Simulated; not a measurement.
# Monolayer Nb2CS2 (M2XT2-hcp type, a generated structure): relaxation and tunnelling images, part 3 of 3

Aim: relax monolayer Nb2CS2 (M2XT2-hcp type, a generated structure), then simulate its STM images at several biases.

DFT PBE+D3(BJ), scalar-relativistic, plane waves, PAW. The steps go on from the part before.

**5. Densities by energy window**

The windows are in eV from the zero of bias; a denser mesh resolves them.

Contents of input.yaml:

```yaml
crystal:
  lattice:
    - [3.2046910648, 0.0, 0.0]
    - [-1.6023455324, 2.7753438734, 0.0]
    - [0.0, 0.0, 23.7996327929]
  atoms:
    - { symbol: Nb, position: [0.3333333333, 0.6666666667, 0.5519945061] }
    - { symbol: Nb, position: [0.6666666667, 0.3333333333, 0.4480054955] }
    - { symbol: C, position: [0.0, 0.0, 0.4999999946] }
    - { symbol: S, position: [0.0, 0.0, 0.621842905] }
    - { symbol: S, position: [0.0, 0.0, 0.378157095] }
basis:
  ecutwfc: 420.0
  fft_grid_basis: typed
kpoints:
  mp_grid: { grid: [30, 30, 1] }
hamiltonian:
  xc: pbe
  dispersion: d3bj
  pseudopotentials: { kind: paw }
scf:
  occupations: { method: gaussian, width: 0.05 }
output:
  forces: true
  eigenvalues: true
  band_densities:
    - { e_range: [-2.0, -1.0] }
    - { e_range: [-1.0, -0.5] }
    - { e_range: [-0.5, -0.25] }
    - { e_range: [-0.25, 0.0] }
    - { e_range: [0.0, 0.25] }
    - { e_range: [0.25, 0.5] }
    - { e_range: [0.5, 1.0] }
    - { e_range: [1.0, 1.5] }
  band_residual_tolerance: 1.0e-05
  write_potential: true
  elf: true
  write_density: true
  volumetric_format: npy
efield:
  axis: 3
  dipole_correction: true
  ramp_width: 0.04
checkpoint:
  read: start.run
  write: ck
  compress: false
  write_wavefunctions: false
  write_every: 100000
```

The run is started by

```bash
$ dft run input.yaml --threads 1 --pin off --max-ram 2211MiB --backend cpu --events-out ev --progress --plain --runs-dir out
```

The log of the run:

```text
Warning: RAYON_NUM_THREADS=1 ignored (pool sized by the plan → 1); use --threads N
Engine: dft, aarch64-unknown-linux-gnu
Pseudopotentials: kind: paw
Pseudopotential: Nb, paw, valence charge 13, recommended cutoff 420 eV (normal), Nb.paw
Pseudopotential: C, paw, valence charge 4, recommended cutoff 420 eV (normal), C.paw
Pseudopotential: S, paw, valence charge 6, recommended cutoff 420 eV (normal), S.paw
Functional definition: PBE
  parameter kappa = 0.804
  parameter beta = 0.06672455060314922
  exchange = pbe_x(kappa = kappa, mu = beta*pi^2/3)
  correlation = pbe_c(beta = beta)
Crystal: 5 atoms, lattice volume = 211.677 Å³
Basis set: ecut = 420 eV, 4207 PW (Γ), exchange–correlation on 48×48×320 points (8 copies of the dense FFT grid, shifted against one another)
Bands: 26, of which v1, the nominal top of the filled ones, is band 21 counted from 1 (20 counted from 0)
Symmetry: 6 space group operations
k-points: 91 of 900 (time reversal used)
Non-local potential: Nb, projectors of the file, l = 0: 3, l = 1: 2, l = 2: 2, l = 3: 1
Non-local potential: C, projectors of the file, l = 0: 2, l = 1: 2, l = 2: 1
Non-local potential: S, projectors of the file, l = 0: 2, l = 1: 2, l = 2: 2
PAW form: soft (Blöchl's): semilocal exchange-correlation on the pseudo side does not see the compensation charge
PAW one-centre angular grid: Nb, 590 points (default); XC on 64 Gauss nodes
PAW one-centre angular grid: C, 110 points (default); XC on 64 Gauss nodes
PAW one-centre angular grid: S, 110 points (default); XC on 64 Gauss nodes
Initial density: read from a saved state, or passed on in memory by an earlier SCF of this step, an earlier step, the calling program or the single point that the run made first
Initial wavefunctions: pseudopotential atomic-orbital guess
Functional: x = pbe(κ = 0.804, μ = 0.2195149727645171), c = pbe(β = 0.06672455060314922)
iter 1 solved again at ethr=9.39e-7 eV; its pass at ethr=3.10e-3 eV (dr2=3.94e-4 eV) is discarded
SCF iter   1: F=—  HF=-11165.928784 eV  |F-HF|=—  |Δ(HF+E_count)|=         —  Δρ=4.45e-4  dr2=4.19e-4  ethr=9.39e-7  p=-0.000 e·Å  D=-3.04e-11 V/Å  ΔV_dip=0.00 eV  dr2_dipole=5.81e-13  V_vac-E_F(+/−)=5.86/5.86 eV  ⟨swp⟩=4.1  Hψ=20771  notcnv=0
efield: sawtooth ramp at fractional position 0.9800 (handed on by an earlier solve), width 0.0400; the density the first Hamiltonian is built on has a dipole p = -0.000 e·Å; the dipole correction subtracts the counter field D = -3.04e-11 V/Å, which shifts the + side's vacuum level by +0.00 eV against the − side's; the planar-averaged density in the ramp window peaks in size at 5.2e-7 e/Å³
preconditioner: auto → LDOS  [insulator: Δε(μ)=0.087 eV  Ē_g=7.586 eV  σ=0.050 eV  W_gap=0.77  n_scr=14 (ndim 8)  ℏωp=13.0 eV  f_vac=0.614  D(μ)=0.38/eV (n_scr^D=4)  ε∞_Penn≈3.9  β→1.0]
SCF iter   2: F=—  HF=-11165.928980 eV  |F-HF|=—  |Δ(HF+E_count)|=   1.96e-4  Δρ=5.02e-4  dr2=2.11e-3  ethr=9.39e-7  p=-0.000 e·Å  D=-1.08e-7 V/Å  ΔV_dip=0.00 eV  dr2_dipole=4.53e-12  V_vac-E_F(+/−)=5.83/5.83 eV  ⟨swp⟩=2.9  Hψ=4433  notcnv=0  recentre
SCF iter   3: F=—  HF=-11165.928721 eV  |F-HF|=—  |Δ(HF+E_count)|=   2.59e-4  Δρ=2.16e-4  dr2=3.43e-4  ethr=9.39e-7  p=-0.000 e·Å  D=-4.29e-8 V/Å  ΔV_dip=0.00 eV  dr2_dipole=2.75e-13  V_vac-E_F(+/−)=5.86/5.86 eV  ⟨swp⟩=3.1  Hψ=4637  notcnv=0
SCF iter   4: F=—  HF=-11165.928678 eV  |F-HF|=—  |Δ(HF+E_count)|=   4.31e-5  Δρ=4.78e-5  dr2=1.04e-5  ethr=8.18e-7  p=-0.000 e·Å  D=-3.56e-8 V/Å  ΔV_dip=0.00 eV  dr2_dipole=1.75e-14  V_vac-E_F(+/−)=5.85/5.85 eV  ⟨swp⟩=2.0  Hψ=3150  notcnv=0
SCF iter   5: F=—  HF=-11165.928527 eV  |F-HF|=—  |Δ(HF+E_count)|=   1.51e-4  Δρ=1.84e-5  dr2=4.24e-7  ethr=2.48e-8  p=0.000 e·Å  D=1.18e-8 V/Å  ΔV_dip=-0.00 eV  dr2_dipole=3.90e-14  V_vac-E_F(+/−)=5.85/5.85 eV  ⟨swp⟩=2.8  Hψ=3965  notcnv=0
SCF iter   6: F=-11165.928527 eV  HF=-11165.928527 eV  |F-HF|=4.63e-8  |Δ(HF+E_count)|=   1.36e-7  Δρ=7.19e-6  dr2=4.19e-8  ethr=2.38e-10  p=-0.000 e·Å  D=-1.71e-9 V/Å  ΔV_dip=0.00 eV  dr2_dipole=4.01e-14  V_vac-E_F(+/−)=5.85/5.85 eV  ⟨swp⟩=19.0  Hψ=23863  notcnv=0
SCF 1 converged in 6 iterations: F = -11165.928527 eV  dr2 = 4.19e-8
NSCF: frozen V_eff on 22 k-points
efield: sawtooth ramp at fractional position 0.9800 (kept from the solve that this one continues, or follows in the run), width 0.0400; the density the first Hamiltonian is built on has a dipole p = -0.000 e·Å; the dipole correction subtracts the counter field D = -1.71e-9 V/Å, which shifts the + side's vacuum level by +0.00 eV against the − side's; the planar-averaged density in the ramp window peaks in size at 5.4e-7 e/Å³
WARN: The input density's exchange-correlation potential varies sharply where the density is thin. Do not read a vacuum level from v_tot or v_xc, or from such a field of the output density. On a cell that repeats whose density bears no net charge and no dipole along the vacuum's axis use v_es (v_loc + v_h of the components); under efield.dipole_correction with no amplitude use v_es + v_field, which holds any external_charges[].barrier, or the levels of the report's work_function block, which leave it out; under a non-zero efield.amplitude the vacuum is tilted and has no level; on a cell that repeats and bears such a dipole with no correction it is tilted too, and efield.dipole_correction with no amplitude gives each side of its ramp a level where efield: is served; in a cell that repeats whose density bears a net charge (total_charge, or a fill off its count) it is curved and has none; of a slab under crystal.periodic whose density bears no net charge use v_es, which has a level on each side, short of where the two are joined; of another it falls or rises all the way out and has none; of a slab beside external_charges read slab_vacuum_level instead, which it has where they leave it neutral. The grid or the basis barely resolves most such structure, and the values can differ between equally converged runs; as a rule a tighter scf.convergence.dr2_threshold does not remove it. Where the density itself ripples (under the LDA too) a higher basis.ecutwfc lessens it. The files hold the spikes' plane waves up to the density's cutoff. Files: v_tot and the like, and their columns of v_z.tsv (output.write_potential); v_xc and the like, and their columns of v_comp_z.tsv (output.write_potential_components); where files of the output density stand in their place, no point of their own thin density is over the threshold below, and this is of outcome.potential() and, of a run that writes arrays (npy), the arrays of these names. Measured: with its Gaussian average of σ = 0.25 Å subtracted twice, the exchange-correlation potential is over 0.1 eV at 106 of the grid points where the equally averaged density (valence and model cores) is under 1e-3 e/Å³, and 0.189 eV at the most among them, at an averaged density of 7.2e-7 e/Å³. See output.write_potential in the manual, Limitations
SCF converged after 6 iterations
Free energy (F): -11165.928527 eV
Harris-Foulkes:  -11165.928527 eV  (|F-HF|=4.63e-8)
Internal energy: -11165.928069 eV  (E = F + TS)
E sigma→0 (E₀):  -11165.928298 eV
Entropy (-TS):   -0.000459 eV (-0.092 meV/atom)
Fermi energy:    0.895914 eV
Dipole field:    D = -0.000000 V/Å  (p = -0.000000 e·Å, saw-weighted, corrected)
Work function:   Φ+ = 5.8512 eV   Φ− = 5.8512 eV
Levels:          The Fermi level and band energies are counted from a zero that moves with the ramp; work functions are not
--- Per-component energies (eV) ---
  E_band       = -695.472842
  E_kinetic    = 1094.243617
  E_local      = -39152.602010  (includes V_loc(G=0)·N_el)
  E_nonlocal   = 319.262921
  E_hartree    = 18968.409176
  E_xc         = -596.063647
  E_vxc        = -663.983094  (∫ρ·V_xc dr)
  E_paw        = -7444.822548  (= ΣΔE_a)
  E_vpaw       = -229.208628  (= ΣTr[D̂ρ^β])
  E_aug_tail   = 0.000021  (compensation charges beyond the density's cutoff)
  E_efield     = 0.000000  (sawtooth field / dipole correction)
  E_vefield    = 0.000000  (∫n·V_field dr)
  E_ewald      = 15647.537511
  E_disp       = -1.893108  (pairwise vdW)
  E_smearing   = -0.000459  (= −TS)
  E_closure    = -0.000000  (closes the sum)
  Σ components = -11165.928527   (vs F -11165.928527, Δ=0.00e0)
--- Forces (eV/Å), atoms counted from 1 ---
  atom   1  Nb     0.00000000     0.00000000    -0.07081737
  atom   2  Nb    -0.00000000    -0.00000000     0.07081582
  atom   3  C      0.00000000     0.00000000     0.00000238
  atom   4  S      0.00000000     0.00000000     0.00522671
  atom   5  S      0.00000000    -0.00000000    -0.00522737
  max |Σ_I F_I| component: 1.66e-7 eV/Å
--- Band table (eV; the first three rows and the last of 91) ---
  k-point 0: bands = ["-54.3874", "-54.3172", "-30.7779", "-30.2886", "-30.2356", "-30.2356", "-30.1774", "-30.1774", "-12.8936", "-12.4931", "-10.1446", "-5.5364", "-2.9721", "-2.9721", "-2.5896", "-1.1625", "-1.1625", "-0.7281", "-0.1340", "-0.1340", "0.7072", "1.5757", "1.5757", "3.2097", "3.2097", "3.8543"]
  k-point 1: bands = ["-54.3866", "-54.3167", "-30.7760", "-30.2929", "-30.2377", "-30.2377", "-30.1831", "-30.1781", "-12.8764", "-12.4813", "-10.1415", "-5.5129", "-3.0072", "-2.9611", "-2.5934", "-1.2373", "-1.1559", "-0.6958", "-0.1801", "-0.1726", "0.7239", "1.5533", "1.6058", "3.1055", "3.2124", "3.9748"]
  k-point 2: bands = ["-54.3841", "-54.3153", "-30.7704", "-30.3073", "-30.2439", "-30.2426", "-30.1996", "-30.1802", "-12.8255", "-12.4462", "-10.1326", "-5.4434", "-3.1029", "-2.9298", "-2.6115", "-1.4093", "-1.1381", "-0.6582", "-0.2944", "-0.2724", "0.7648", "1.4699", "1.6807", "2.9436", "3.2272", "4.1944"]
  k-point 90: bands = ["-54.2849", "-54.2849", "-30.7203", "-30.6479", "-30.6479", "-30.5298", "-30.3182", "-30.3182", "-10.9782", "-10.9630", "-9.8202", "-4.5651", "-4.5651", "-3.3813", "-3.3813", "-3.3461", "-2.2362", "-2.2362", "-2.0960", "-0.9059", "0.9708", "0.9708", "3.1677", "3.1677", "4.4295", "5.1873"]
--- Band densities, each state counted as filled ---
  window                                       electrons  max residual (eV)  cut levels
  e_range: [-2, -1]                             5.371111             3.5e-9           0
  e_range: [-1, -0.5]                           0.413333             3.2e-9           0
  e_range: [-0.5, -0.25]                        0.133333             3.3e-9           0
  e_range: [-0.25, 0]                           0.188889             3.2e-9           0
  e_range: [0, 0.25]                            0.328889             4.5e-6           0
  e_range: [0.25, 0.5]                          0.386667             3.1e-6           0
  e_range: [0.5, 1]                             1.057778             3.2e-6           0
  e_range: [1, 1.5]                             0.646667             3.5e-6           0
```

Wall time 2.1 min (1 thread of Arm Neoverse N1, shared host); peak memory 0.65 GiB.

This gives work function 5.85 eV.

band_densities.tsv:

```
# window	n_electrons	max_residual_ev	n_cut_levels
# fermi_ev = 0.895914
# range_zeros_ev = 0.895914
# range_zeros_ev: from where a range's energies are measured, in spin up and in spin down where the run solves two channels
e_range_-2_-1	5.371111	3.499e-9	0
e_range_-1_-0.5	0.413333	3.221e-9	0
e_range_-0.5_-0.25	0.133333	3.296e-9	0
e_range_-0.25_0	0.188889	3.181e-9	0
e_range_0_0.25	0.328889	4.528e-6	0
e_range_0.25_0.5	0.386667	3.083e-6	0
e_range_0.5_1	1.057778	3.210e-6	0
e_range_1_1.5	0.646667	3.524e-6	0
```

**6. Tersoff–Hamann images**

The STM signal is simulated in the Tersoff–Hamann approximation, with heights counted from the topmost nucleus.

Images at several biases, each described by its contrast.

```json
{"bias": "−2.00 V", "height (Å)": "3.0", "bright/dark": "2.9", "brightest over": "top S atoms"}
{"bias": "−1.00 V", "height (Å)": "3.0", "bright/dark": "1.6", "brightest over": "top S atoms"}
{"bias": "−0.50 V", "height (Å)": "3.0", "bright/dark": "1.4", "brightest over": "top S atoms"}
{"bias": "−0.25 V", "height (Å)": "3.0", "bright/dark": "1.4", "brightest over": "top S atoms"}
{"bias": "+0.25 V", "height (Å)": "3.0", "bright/dark": "1.6", "brightest over": "top S atoms"}
{"bias": "+0.50 V", "height (Å)": "3.0", "bright/dark": "1.7", "brightest over": "top S atoms"}
{"bias": "+1.00 V", "height (Å)": "3.0", "bright/dark": "1.7", "brightest over": "top S atoms"}
{"bias": "+1.50 V", "height (Å)": "3.0", "bright/dark": "1.7", "brightest over": "top S atoms"}
```

The slab has states at the Fermi level, though not all of them need reach the top face. Its work function (top face) is 5.85 eV.

Constant-current image at a set point of 5.6 × 10⁻⁵ e/Å³, bias −0.25 V (filled states), over one surface cell. Columns run along a, rows up along b; exposed atoms at S (0.00, 0.00), Nb (0.33, 0.67).

Values in pm, 16 rows by 16 columns:
```
27.73 26.53 24.19 20.82 16.67 12.19  8.20  5.78  5.78  8.20 12.19 16.67 20.82 24.19 26.53 27.73
25.97 24.19 21.31 17.50 13.10  8.74  5.40  4.11  5.40  8.74 13.10 17.50 21.31 24.19 25.97 26.57
23.13 20.82 17.50 13.41  9.04  5.17  2.72  2.72  5.17  9.04 13.41 17.50 20.82 23.13 24.31 24.31
19.39 16.67 13.10  9.04  5.09  1.95  0.73  1.95  5.09  9.04 13.10 16.67 19.39 21.08 21.65 21.08
15.07 12.19  8.74  5.17  1.95  0.00  0.00  1.95  5.17  8.74 12.19 15.07 17.11 18.16 18.16 17.11
10.81  8.20  5.40  2.72  0.73  0.00  0.73  2.72  5.40  8.20 10.81 12.87 14.18 14.63 14.18 12.87
 7.53  5.78  4.11  2.72  1.95  1.95  2.72  4.11  5.78  7.53  9.12 10.31 10.95 10.95 10.31  9.12
 6.29  5.78  5.40  5.17  5.09  5.17  5.40  5.78  6.29  6.86  7.39  7.77  7.90  7.77  7.39  6.86
 7.53  8.20  8.74  9.04  9.04  8.74  8.20  7.53  6.86  6.29  5.88  5.66  5.66  5.88  6.29  6.86
10.81 12.19 13.10 13.41 13.10 12.19 10.81  9.12  7.39  5.88  4.83  4.47  4.83  5.88  7.39  9.12
15.07 16.67 17.50 17.50 16.67 15.07 12.87 10.31  7.77  5.66  4.47  4.47  5.66  7.77 10.31 12.87
19.39 20.82 21.31 20.82 19.39 17.11 14.18 10.95  7.90  5.66  4.83  5.66  7.90 10.95 14.18 17.11
23.13 24.19 24.19 23.13 21.08 18.16 14.63 10.95  7.77  5.88  5.88  7.77 10.95 14.63 18.16 21.08
25.97 26.53 25.97 24.31 21.65 18.16 14.18 10.31  7.39  6.29  7.39 10.31 14.18 18.16 21.65 24.31
27.73 27.73 26.57 24.31 21.08 17.11 12.87  9.12  6.86  6.86  9.12 12.87 17.11 21.08 24.31 26.57
28.33 27.73 25.97 23.13 19.39 15.07 10.81  7.53  6.29  7.53 10.81 15.07 19.39 23.13 25.97 27.73
```

The brightest spots lie over the top S atoms; the darkest points are over the Nb atoms about 1.7 Å below the slab's top atoms. The corrugation is 28 pm at a mean tip height of 2.5 Å.

Constant-current image at a set point of 5.1 × 10⁻⁶ e/Å³, bias +0.25 V (empty states), over one surface cell. Columns run along a, rows up along b; exposed atoms at S (0.00, 0.00), Nb (0.33, 0.67).

Values in pm, 16 rows by 16 columns:
```
11.08 10.47  9.31  7.70  5.85  4.02  2.52  1.67  1.67  2.52  4.02  5.85  7.70  9.31 10.47 11.08
10.18  9.31  7.94  6.23  4.40  2.75  1.58  1.15  1.58  2.75  4.40  6.23  7.94  9.31 10.18 10.48
 8.78  7.70  6.23  4.54  2.87  1.52  0.76  0.76  1.52  2.87  4.54  6.23  7.70  8.78  9.35  9.35
 7.03  5.85  4.40  2.87  1.50  0.54  0.20  0.54  1.50  2.87  4.40  5.85  7.03  7.78  8.04  7.78
 5.14  4.02  2.75  1.52  0.54  0.00  0.00  0.54  1.52  2.75  4.02  5.14  5.98  6.42  6.42  5.98
 3.43  2.52  1.58  0.76  0.20  0.00  0.20  0.76  1.58  2.52  3.43  4.19  4.69  4.86  4.69  4.19
 2.23  1.67  1.15  0.76  0.54  0.54  0.76  1.15  1.67  2.23  2.74  3.13  3.34  3.34  3.13  2.74
 1.79  1.67  1.58  1.52  1.50  1.52  1.58  1.67  1.79  1.92  2.03  2.12  2.15  2.12  2.03  1.92
 2.23  2.52  2.75  2.87  2.87  2.75  2.52  2.23  1.92  1.64  1.43  1.32  1.32  1.43  1.64  1.92
 3.43  4.02  4.40  4.54  4.40  4.02  3.43  2.74  2.03  1.43  1.02  0.88  1.02  1.43  2.03  2.74
 5.14  5.85  6.23  6.23  5.85  5.14  4.19  3.13  2.12  1.32  0.88  0.88  1.32  2.12  3.13  4.19
 7.03  7.70  7.94  7.70  7.03  5.98  4.69  3.34  2.15  1.32  1.02  1.32  2.15  3.34  4.69  5.98
 8.78  9.31  9.31  8.78  7.78  6.42  4.86  3.34  2.12  1.43  1.43  2.12  3.34  4.86  6.42  7.78
10.18 10.47 10.18  9.35  8.04  6.42  4.69  3.13  2.03  1.64  2.03  3.13  4.69  6.42  8.04  9.35
11.08 11.08 10.48  9.35  7.78  5.98  4.19  2.74  1.92  1.92  2.74  4.19  5.98  7.78  9.35 10.48
11.38 11.08 10.18  8.78  7.03  5.14  3.43  2.23  1.79  2.23  3.43  5.14  7.03  8.78 10.18 11.08
```

The brightest spots lie over the top S atoms; the darkest points are over the Nb atoms about 1.7 Å below the slab's top atoms. The corrugation is 11 pm at a mean tip height of 3.5 Å.

**7. Decay, spin and depth**

Decay of the current with height.

Near 4 Å the plane average falls as exp(−2.47 z/Å), a factor of 12 per ångström, which gives an apparent barrier of 5.8 eV (0.952 eV Å² times the slope squared). The vacuum level lies 5.85 eV above zero bias. The two are close, as expected where zone-centre states near the Fermi level carry the current.

Shares of each window's states by atomic plane (%), top plane first:

| window (eV) | states | 1 S | 2 Nb | 3 C | 4 Nb | 5 S |
| --- | --- | --- | --- | --- | --- | --- |
| -2 to -1 | 5.37 | 29 | 15 | 12 | 15 | 29 |
| -1 to -0.5 | 0.41 | 14 | 26 | 20 | 26 | 14 |
| -0.5 to -0.25 | 0.13 | 15 | 27 | 18 | 27 | 15 |
| -0.25 to +0 | 0.19 | 17 | 23 | 19 | 23 | 17 |
| +0 to +0.25 | 0.33 | 15 | 27 | 17 | 27 | 15 |
| +0.25 to +0.5 | 0.39 | 12 | 30 | 16 | 30 | 12 |
| +0.5 to +1 | 1.06 | 10 | 33 | 15 | 33 | 10 |
| +1 to +1.5 | 0.65 | 9 | 33 | 16 | 33 | 9 |

**8. Outcome**

This closing draws on all 3 parts.

| quantity | value |
| --- | --- |
| work function, top face | 5.85 eV |
| gap of the slab on its mesh | none (metal) |
| corrugation at −0.25 V, tip 2.5 Å up | 28 pm |
| corrugation at +0.25 V, tip 3.5 Å up | 11 pm |

At −0.25 V the brightest spots lie over the top S atoms; the darkest points are over the Nb atoms about 1.7 Å below the slab's top atoms. At +0.25 V the brightest spots lie over the top S atoms; the darkest points are over the Nb atoms about 1.7 Å below the slab's top atoms. The model has an s-wave tip and no tip-sample forces.
